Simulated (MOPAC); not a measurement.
**MNDOD run of CH3AlClI (SMILES [CH3][Al]([Cl])[I])**

What is the vertical ionisation energy of CH3AlClI at MNDOD? 

The results are computed with MOPAC 23.2.5.

6 further runs of the same task are left out: 6 set aside as unsound or not needed.

## (1) Starting point

CH3AlClI: 7 atoms, total charge 0, spin state singlet. As SMILES, `[CH3][Al]([Cl])[I]`. Geometry: optimised at MNDOD.

Bond lengths: C1–Al2 1.945 Å, Al2–Cl3 2.077 Å, Al2–I4 2.417 Å, C1–H5 1.118 Å, C1–H6 1.120 Å, C1–H7 1.120 Å. Angles: C1–Al2–Cl3 122.5°, C1–Al2–I4 119.5°, Cl3–Al2–I4 118.0°, Al2–C1–H5 112.6°, Al2–C1–H6 110.8°, Al2–C1–H7 110.8°, H5–C1–H6 107.5°, H5–C1–H7 107.5°, H6–C1–H7 107.3°.

## (2) The harmonic vibrations at MNDOD

The input, mol.mop:

```
MNDOD FORCE THERMO(298,398,100) AUX(PRECISION=9) THREADS=1
frequencies of CH3AlClI

C     -0.072178 1     0.959567 1    -0.058624 1
Al     0.111326 1    -0.972890 1     0.061535 1
Cl     1.681799 1    -1.882866 1     1.071472 1
I     -1.534980 1    -2.392575 1    -0.994273 1
H     -0.973423 1     1.270920 1    -0.642465 1
H     -0.157181 1     1.415891 1     0.961137 1
H      0.823895 1     1.414858 1    -0.553719 1
```

Started as:

```console
mopac mol.mop
```

mol.out:

```text
MOPAC v23.2.5
MNDOD CALCULATION RESULTS
[...]
           Empirical Formula: C H3 Al Cl I  =     7 atoms
      MOLECULAR POINT GROUP   :   Cs
[...]
 DIPOLE           X         Y         Z       TOTAL
 POINT-CHG.    -1.043     1.684    -0.000     1.981
 HYBRID        -0.669     0.072     0.000     0.673
 SUM           -1.712     1.757    -0.000     2.453
          GRADIENT NORM =   0.04376
[...]
          ZERO POINT ENERGY      25.153 KCAL/MOL
[...]
 FREQUENCY            74.44         C 1 -- H 7         +34.3% (832.8%)      0.0%
[...]
 FREQUENCY           110.92         C 1 -- Al2         +25.9% (318.0%)     14.1%
[...]
 FREQUENCY          1426.04         C 1 -- H 5         +54.7% ( 62.9%)      0.0%
[...]
 FREQUENCY          3191.56         C 1 -- H 7         +49.2% ( 72.0%)     97.3%
[...]
 FREQUENCY          3204.36         C 1 -- H 5         +51.6% ( 73.6%)     98.7%
[...]
 FREQUENCY          3266.09         C 1 -- H 5         +48.7% ( 67.6%)     98.3%
[...]
   TEMP. (K)   PARTITION FUNCTION   H.O.F.    ENTHALPY  HEAT CAPACITY ENTROPY
                                   KCAL/MOL   CAL/MOLE    CAL/K/MOL  CAL/K/MOL
 298.00  VIB.     0.4074D+02                  2265.8287    12.8546    14.9708
         ROT.     0.4996D+06                   888.3052     2.9809    29.0569
         INT.     0.2036D+08                  3154.1340    15.8355    44.0277
         TRA.     0.2825D+28                  1480.5087     4.9681    41.8464
         TOT.                      -74.263    4634.6427    20.8037    85.8741
 298.00  VIB.     0.4074D+02                  2265.8287    12.8546    14.9708
         ROT.     0.4996D+06                   888.3052     2.9809    29.0569
[...]
           FORCE CONSTANT IN CARTESIAN COORDINATES (Millidynes/A)
    ATOM   CHEMICAL       X               Y               Z
   NUMBER   SYMBOL  FORCE CONSTANT  FORCE CONSTANT  FORCE CONSTANT
      1       C        5.779503        7.876871        7.602071
      2      Al        4.059700        3.479679        0.657460
      3      Cl        1.027758        2.243466        0.050434
      4       I        0.544470        1.502948        0.033526
      5       H        1.407471        5.046542        0.677930
      6       H        1.268950        1.801310        3.953989
      7       H        1.268883        1.801137        3.954229
[...]
 * JOB ENDED NORMALLY *
[...]
```

It took 0.18 s on 1 thread of AMD EPYC 9R45 (Zen 5), shared host.

## (3) The doublet cation: a single-point energy at MNDOD

The input, calc.mop:

```
MNDOD CHARGE=1 DISP 1SCF DOUBLET UHF AUX(PRECISION=9) THREADS=1
CH3AlClI energy

C -0.072178 1 0.959567 1 -0.058624 1
Al 0.111326 1 -0.972890 1 0.061535 1
Cl 1.681799 1 -1.882866 1 1.071472 1
I -1.534980 1 -2.392575 1 -0.994273 1
H -0.973423 1 1.270920 1 -0.642465 1
H -0.157181 1 1.415891 1 0.961137 1
H 0.823895 1 1.414858 1 -0.553719 1
```

Started as:

```console
mopac calc.mop
```

calc.out:

```text
MOPAC v23.2.5
MNDOD CALCULATION RESULTS
[...]
           Empirical Formula: C H3 Al Cl I  =     7 atoms
      MOLECULAR POINT GROUP   :   Cs
[...]
     SCF FIELD WAS ACHIEVED
[...]
                              SUM =        144.78194 KCAL/MOL = FINAL HEAT OF FORMATION
          TOTAL ENERGY            =       -708.32159 EV
          ELECTRONIC ENERGY       =      -1740.86666 EV
          CORE-CORE REPULSION     =       1032.54506 EV
          COSMO AREA              =        142.95 SQUARE ANGSTROMS
          COSMO VOLUME            =        136.79 CUBIC ANGSTROMS
          IONIZATION POTENTIAL    =         15.279952 EV
          ALPHA SOMO LUMO (EV)    =        -15.475 -5.793
          BETA  SOMO LUMO (EV)    =        -15.280 -9.258
          NO. OF ALPHA ELECTRONS  =         12
          NO. OF BETA  ELECTRONS  =         11
          MOLECULAR WEIGHT        =        204.3737         POINT GROUP:  Cs
[...]
                             CARTESIAN COORDINATES
   1    C       -0.072178000     0.959567000    -0.058624000
   2   Al        0.111326000    -0.972890000     0.061535000
   3   Cl        1.681799000    -1.882866000     1.071472000
   4    I       -1.534980000    -2.392575000    -0.994273000
   5    H       -0.973423000     1.270920000    -0.642465000
   6    H       -0.157181000     1.415891000     0.961137000
   7    H        0.823895000     1.414858000    -0.553719000
           Empirical Formula: C H3 Al Cl I  =     7 atoms
      MOLECULAR POINT GROUP   :   Cs
[...]
              NET ATOMIC CHARGES AND DIPOLE CONTRIBUTIONS
  ATOM NO.   TYPE          CHARGE      No. of ELECS.   s-Pop       p-Pop       d-Pop
    1          C          -0.184523        4.1845     1.25151     2.93301
    2         Al           0.353897        2.6461     0.87997     1.43184     0.33430
    3         Cl           0.040604        6.9594     1.94249     5.00432     0.01259
    4          I           0.607311        6.3927     1.87731     4.50424     0.01114
    5          H           0.037560        0.9624     0.96244
    6          H           0.072517        0.9275     0.92748
    7          H           0.072634        0.9274     0.92737
 DIPOLE           X         Y         Z       TOTAL
 POINT-CHG.    -0.705     0.319    -0.453     0.897
 HYBRID         0.010     0.615     0.006     0.616
 SUM           -0.695     0.934    -0.447     1.248
[...]
                    (S**2)  =    0.753141
[...]
 * JOB ENDED NORMALLY *
[...]
```

Run time: 0.04 s. Hardware: 1 thread of AMD EPYC 9R45 (Zen 5), shared host.

## (4) What came out

Level: MNDOD.

| quantity | value |
| --- | --- |
| run 2, MNDOD: heat of formation | -74.3 kcal/mol |
| run 2, MNDOD: lowest harmonic wavenumber | 74 cm⁻¹ |
| run 2, MNDOD: highest harmonic wavenumber | 3266 cm⁻¹ |
| run 2, MNDOD: zero-point energy | 105.2 kJ/mol |
| doublet cation: total energy | -26.03034 Eh |
| doublet cation: HOMO energy (over α and β) | -15.28 eV |
| doublet cation: LUMO energy (over α and β) | -9.26 eV |
| doublet cation: heat of formation | 144.8 kcal/mol |
| doublet cation: ⟨S²⟩ | 0.753 |
| vertical ionisation energy (to the doublet cation) | 9.499 eV |

What this shows: The vertical ionisation energy comes to 9.50 eV (219 kcal/mol). All 15 modes (run 2, MNDOD) are real, so the shape is a minimum at this level.
